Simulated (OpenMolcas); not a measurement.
# WCl4O (SMILES [O]=[W]([Cl])([Cl])([Cl])[Cl]): a chain of runs

Aim: the energy (HF/ANO-RCC-MB), then a single-point energy (CASSCF(6,6)/ANO-RCC-VDZ), then the energy (CASPT2(6,6)/ANO-RCC-VDZ) of WCl4O. 

Program for the calculation: OpenMolcas 26.06.

## (1) The system as given

WCl4O: 6 atoms, total charge 0, spin state singlet. As SMILES, `[O]=[W]([Cl])([Cl])([Cl])[Cl]`. The shape comes from GFN2-xTB, which is rough for such elements, and wasn't checked as a minimum.

Bond lengths: O1–W2 1.671 Å, W2–Cl3 2.265 Å, W2–Cl4 2.266 Å, W2–Cl5 2.265 Å, W2–Cl6 2.266 Å. Angles: O1–W2–Cl3 106.1°, O1–W2–Cl4 105.9°, O1–W2–Cl5 106.1°, O1–W2–Cl6 105.9°, Cl3–W2–Cl4 85.6°, Cl3–W2–Cl5 147.8°, Cl3–W2–Cl6 85.6°, Cl4–W2–Cl5 85.6°, Cl4–W2–Cl6 148.2°, Cl5–W2–Cl6 85.6°.

## (2) A single-point energy at HF/ANO-RCC-MB (DKH2) (run 1)

Contents of input.xyz:

```xyz
6

O     -1.764050    -0.182480    -0.358020
W     -0.134680    -0.013920    -0.027240
Cl     0.372700    -1.630150     1.476930
Cl     0.942740    -1.319380    -1.533780
Cl     0.584830     1.728900    -1.282630
Cl    -0.001540     1.417040     1.724740
```

Contents of step1.inp:

```
&GATEWAY
  Coord=input.xyz
  Basis=ANO-RCC-MB
  Group=NoSym

&SEWARD

&SCF
  PrOrbitals=0
```

On the command line:

```sh
$ export MOLCAS_MEM=1860
$ pymolcas step1.inp > step1.log
```

Standard output:

```text
--- Start Module: gateway ---
[...]
--- Stop Module: gateway /rc=_RC_ALL_IS_WELL_ ---
--- Start Module: seward ---
[...]
      Basis functions           84
--- Stop Module: seward /rc=_RC_ALL_IS_WELL_ ---
[...]
--- Start Module: scf ---
[...]
       Convergence after  13 Iterations
[...]
::    Total SCF energy                             -18045.9825425271
[...]
      Total spin, S                                     0.0000000000
[...]
      Total electronic charge=  150.000000
      Total            charge=   -0.000000
[...]
      Dipole Moment (debye):
      Origin of the operator (angstrom)=    0.0395    0.0041    0.0080
                   X=  1.6241E-01               Y=  1.7579E-02               Z=  3.3243E-02           Total=  1.6670E-01
      Quadrupole Moment (debye*angstrom):
[...]
--- Stop Module: scf /rc=_RC_ALL_IS_WELL_ ---
[...]
```

It took 28 s on 1 thread of Arm Neoverse V2, shared host; peak memory 0.51 GiB.

## (3) The energy at CASSCF(6,6)/ANO-RCC-VDZ (DKH2, RICD fitting) (run 2)

input.xyz is that of step 2.

Contents of step2.input:

```
>>> EXPORT MOLCAS_PRINT=2
&GATEWAY
Coord
input.xyz
Basis
ANO-RCC-MB
Group
NoSym
&SEWARD
&RASSCF
FileOrb
$CurrDir/step1.ScfOrb
Spin
1
Nactel
6 0 0
Inactive
72
Ras2
6
OrbListing
Nothing
>>> COPY $Project.RunFile RUNFIL1
>>> COPY $Project.RasOrb INPORB
&GATEWAY
Coord
input.xyz
Basis
ANO-RCC-VDZ
Group
NoSym
RICD
&SEWARD
>>> COPY $Project.RunFile RUNFIL2
&EXPBAS
&RASSCF
FileOrb
$Project.ExpOrb
Spin
1
Nactel
6 0 0
Inactive
72
Ras2
6
OrbListing
Nothing
OrbAppear
Compact
```

On the command line:

```sh
$ export MOLCAS_MEM=1860
$ pymolcas step2.input > step2.log
```

Standard output:

```text
--- Start Module: gateway ---
[...]
--- Stop Module: gateway /rc=_RC_ALL_IS_WELL_ ---
[...]
      Basis functions           84
[...]
      Number of active orbitals                  6
[...]
      Spin quantum number                      0.0
[...]
      Active orbitals                            6
[...]
      Number of CSFs                           175
[...]
      Number of root(s) required                 1
[...]
      Convergence after 27 iterations
[...]
      printout of CI-coefficients larger than  0.05 for root  1
      energy=  -18046.075581
      conf/sym  111111     Coeff  Weight
             1  222000  -0.95348 0.90913
            11  220200   0.08740 0.00764
            31  202020   0.14590 0.02129
            39  ud20ud   0.12795 0.01637
            46  022002   0.14544 0.02115
            55  uu20dd   0.12902 0.01664
      Natural orbitals and occupation numbers for root  1
      sym 1:   1.915404   1.915132   1.981629   0.018411   0.084850   0.084574
      ************************************************************************************************************************
      *                                                    Final results                                                     *
[...]
::    RASSCF root number  1 Total energy: -18046.07558106
[...]
      Basis functions          120
[...]
--- Start Module: expbas ---
[...]
--- Stop Module: expbas /rc=_RC_ALL_IS_WELL_ ---
--- Start Module: rasscf ---
[...]
      Convergence after 20 iterations
[...]
      Natural orbitals and occupation numbers for root  1
      sym 1:   1.924423   1.924219   1.988333   0.011744   0.075744   0.075537
      ************************************************************************************************************************
      *                                                    Final results                                                     *
[...]
::    RASSCF root number  1 Total energy: -18046.20334762
[...]
      Total electronic charge=  150.000000
      Total            charge=   -0.000000
[...]
      Dipole Moment (debye):
      Origin of the operator (angstrom)=    0.0395    0.0041    0.0080
                   X= -6.0968E-01               Y= -6.1796E-02               Z= -1.2362E-01           Total=  6.2514E-01
      Quadrupole Moment (debye*angstrom):
[...]
--- Stop Module: rasscf /rc=_RC_ALL_IS_WELL_ ---
[...]
```

It took 80 s on 1 thread of Arm Neoverse V2, shared host; peak memory 0.61 GiB.

## (4) A single-point energy at CASPT2(6,6)/ANO-RCC-VDZ (DKH2, RICD fitting, ipea shift 0.25 Eh, pt2 variant SS) (run 3)

input.xyz is that of step 3.

Contents of step3.input:

```
* Cl4OW CASPT2
>>> EXPORT MOLCAS_PRINT=2

&GATEWAY
 Coord=input.xyz
 Basis=ANO-RCC-VDZ
 Group=NoSym
 RICD

&SEWARD

&RASSCF
 FileOrb=$CurrDir/step2.RasOrb
 Spin=1
 Nactel=6 0 0
 Inactive=72
 Ras2=6
 OrbListing=Nothing
 OrbAppear=Compact

&CASPT2
 Imaginary=0.2
```

On the command line:

```sh
$ export MOLCAS_MEM=1860
$ pymolcas step3.input > step3.log
```

Standard output:

```text
--- Start Module: gateway ---
[...]
--- Stop Module: gateway /rc=_RC_ALL_IS_WELL_ ---
[...]
      Basis functions          120
[...]
--- Start Module: rasscf ---
[...]
      Number of active orbitals                  6
[...]
      Spin quantum number                      0.0
[...]
      Active orbitals                            6
[...]
      Number of CSFs                           175
[...]
      Number of root(s) required                 1
[...]
      Convergence after  4 iterations
[...]
      printout of CI-coefficients larger than  0.05 for root  1
      energy=  -18046.203348
      conf/sym  111111     Coeff  Weight
             1  222000  -0.95975 0.92112
            11  220200   0.06987 0.00488
            31  202020   0.14058 0.01976
            39  ud20ud   0.12272 0.01506
            46  022002   0.14022 0.01966
            55  uu20dd   0.11955 0.01429
      Natural orbitals and occupation numbers for root  1
      sym 1:   1.924427   1.924223   1.988334   0.011743   0.075741   0.075533
      ************************************************************************************************************************
      *                                                    Final results                                                     *
[...]
::    RASSCF root number  1 Total energy: -18046.20334762
[...]
      Total electronic charge=  150.000000
      Total            charge=   -0.000000
[...]
      Dipole Moment (debye):
      Origin of the operator (angstrom)=    0.0395    0.0041    0.0080
                   X= -6.0961E-01               Y= -6.1790E-02               Z= -1.2361E-01           Total=  6.2508E-01
      Quadrupole Moment (debye*angstrom):
[...]
--- Stop Module: rasscf /rc=_RC_ALL_IS_WELL_ ---
[...]
--- Start Module: caspt2 ---
[...]
      E2 (Variational):          -0.5075903005
      Total energy:          -18046.7109379243
[...]
      Reference weight:           0.82159
[...]
::    CASPT2 Root  1     Total energy: -18046.71093792
[...]
--- Stop Module: caspt2 /rc=_RC_ALL_IS_WELL_ ---
[...]
```

Wall time 39 s (1 thread of Arm Neoverse V2, shared host); peak memory 0.61 GiB.

## (5) Outcome

| quantity | value |
| --- | --- |
| run 1, HF/ANO-RCC-MB: total energy | -18045.98254 Eh |
| run 1, HF/ANO-RCC-MB: dipole moment | 0.17 D |
| run 1, HF/ANO-RCC-MB: HOMO energy | -12.96 eV |
| run 1, HF/ANO-RCC-MB: LUMO energy | -3.89 eV |
| run 1, HF/ANO-RCC-MB: HOMO–LUMO gap | 9.07 eV |
| run 2, CASSCF(6,6)/ANO-RCC-VDZ: total energy | -18046.20335 Eh |
| run 2, CASSCF(6,6)/ANO-RCC-VDZ: dipole moment (CASSCF density) | 0.63 D |
| run 3, CASPT2(6,6)/ANO-RCC-VDZ: total energy | -18046.71094 Eh |
| run 3, CASPT2(6,6)/ANO-RCC-VDZ: dipole moment (CASSCF density) | 0.63 D |

In words: Mulliken charges (run 1, HF/ANO-RCC-MB) run from -0.41 on O1 to +1.27 on W2; they depend strongly on the basis. Mulliken charges (run 2, CASSCF(6,6)/ANO-RCC-VDZ) run from -0.17 on O1 to +0.31 on W2.
